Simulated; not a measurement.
# CH6SSi2: rigid scan of one bond length

How does the energy of CH6SSi2 change as one bond is stretched? Wanted for CH6SSi2: a rigid scan of one bond length.

All numbers are computed with the Python package of the program. Level of theory: PBE0+D3(BJ)/cc-pVDZ.

## (1) The system

Bond lengths: Si1–Si2 2.248 Å, Si2–C3 1.839 Å, C3–S4 1.721 Å, Si1–H5 1.492 Å, Si1–H6 1.541 Å, Si1–H7 1.501 Å, Si2–H8 1.466 Å, Si2–H9 1.533 Å, C3–H10 1.130 Å. Angles (14 of 15 angles, heavy atoms first): Si1–Si2–C3 106.9°, Si2–C3–S4 122.4°, Si1–Si2–H8 111.1°, Si1–Si2–H9 110.3°, C3–Si2–H8 112.0°, C3–Si2–H9 108.8°, Si2–Si1–H5 114.9°, Si2–Si1–H6 111.2°, Si2–Si1–H7 111.5°, Si2–C3–H10 117.4°, S4–C3–H10 120.1°, H8–Si2–H9 107.7°, H5–Si1–H6 107.1°, H5–Si1–H7 107.2°.

No structure file is read: the coordinates are typed or built in the script.

## (2) Script

Input file scan_ch6ssi2.py:

```python
"""Stretching a bond of CH6SSi2, the rest held rigid."""

import dft as az
import numpy as np

BASIS = "cc-pVDZ"
XC = "PBE0"
DISPERSION = "d3bj"

GEOMETRY = """
Si   -1.20470    0.50750   -0.87420
Si   -0.04200   -0.56420    0.72320
C     1.72320   -0.09420    0.50720
S     2.82220   -1.03990   -0.41990
H    -0.86100    0.11560   -2.27270
H    -1.01840    2.03330   -0.77150
H    -2.68300    0.30530   -0.70690
H    -0.23900   -2.01420    0.63520
H    -0.50660   -0.11430    2.11330
H     2.09240    0.81390    1.06940
"""


def main() -> None:
    system = az.Crystal.molecule()
    for line in GEOMETRY.strip().splitlines():
        symbol, *xyz = line.split()
        system = system.atom(symbol, [float(v) for v in xyz])

    symbols = [site.symbol for site in system.cartesian_sites]
    start = np.array([site.position_ang for site in system.cartesian_sites])
    axis = (start[9] - start[2]) / np.linalg.norm(start[9] - start[2])
    moving = [9]
    lengths, energies = [0.994, 1.04, 1.085, 1.13, 1.175, 1.22, 1.266, 1.333], []
    for length in lengths:
        xyz = start.copy()
        xyz[moving] += (length - np.linalg.norm(start[9] - start[2])) * axis
        point = az.Crystal.molecule()
        for symbol, xyz in zip(symbols, xyz):
            point = point.atom(symbol, xyz.tolist())
        calc = (
            point.calculation()
            .basis(gaussian=BASIS)
            .functional(XC, dispersion=DISPERSION)
        )
        rep = calc.run(threads=1).report
        energies.append(rep["free_energy_ev"])
        print(f"r = {length:6.3f} A  E = {energies[-1]:.5f} eV  <S^2> = {abs(rep['mean_field']['state']['spin_squared']):.3f}")

    # quartic fit about the minimum
    fit = np.polynomial.Polynomial.fit(lengths, np.array(energies) - min(energies), 4).convert()
    roots = [r.real for r in fit.deriv().roots() if abs(r.imag) < 1e-9 and fit.deriv(2)(r.real) > 0]
    r_e = min(roots, key=lambda r: abs(r - lengths[int(np.argmin(energies))]))
    print(f"minimum of the fit at {r_e:.4f} A, force constant {fit.deriv(2)(r_e):.2f} eV/A^2")


if __name__ == "__main__":
    main()
```

## (3) The run

Run with:

```
> python scan_ch6ssi2.py
```

Standard output:

```text
r =  0.994 A  E = -27712.05700 eV  <S^2> = 0.000
r =  1.040 A  E = -27712.22742 eV  <S^2> = 0.000
r =  1.085 A  E = -27712.29609 eV  <S^2> = 0.000
r =  1.130 A  E = -27712.29002 eV  <S^2> = 0.000
r =  1.175 A  E = -27712.22675 eV  <S^2> = 0.000
r =  1.220 A  E = -27712.12024 eV  <S^2> = 0.000
r =  1.266 A  E = -27711.97826 eV  <S^2> = 0.000
r =  1.333 A  E = -27711.73072 eV  <S^2> = 0.000
minimum of the fit at 1.1029 A, force constant 33.35 eV/A^2
```

Wall time 28 s (1 thread of Arm Neoverse V2, shared host); peak memory 0.27 GiB.

Lines on the test bed's own set-up are left out of the output.

## (4) What each run gave

The 8 runs, in the order started:

| run | distance (Å) | energy from run 3 (eV) | SCF cycles | CPU time (s) |
| --- | --- | --- | --- | --- |
| 1 | 0.99 | 0.2391 | 17 | 3.4 |
| 2 | 1.04 | 0.0687 | 17 | 3.4 |
| 3 | 1.08 | 0.0000 | 17 | 3.5 |
| 4 | 1.13 | 0.0061 | 17 | 3.5 |
| 5 | 1.18 | 0.0693 | 17 | 3.5 |
| 6 | 1.22 | 0.1759 | 17 | 3.5 |
| 7 | 1.27 | 0.3178 | 18 | 3.5 |
| 8 | 1.33 | 0.5654 | 18 | 3.5 |

## (5) What came out

| quantity | value |
| --- | --- |
| bond length at the fit's minimum | 1.1029 Å |
| runs compared | 8 |
| range of energy | 0.565 eV |
| lowest point, distance (Å) | 1.08 |

**Reading.** The lowest point, at 1.08, lies inside the range. The ends stand 0.239 and 0.565 eV above it. What to keep in mind:
- The rest of the molecule is held rigid at a force-field or estimated start geometry, and the basis set is modest; single-reference methods fail as a bond breaks.
- The orbitals are restricted, so S² is zero by construction.
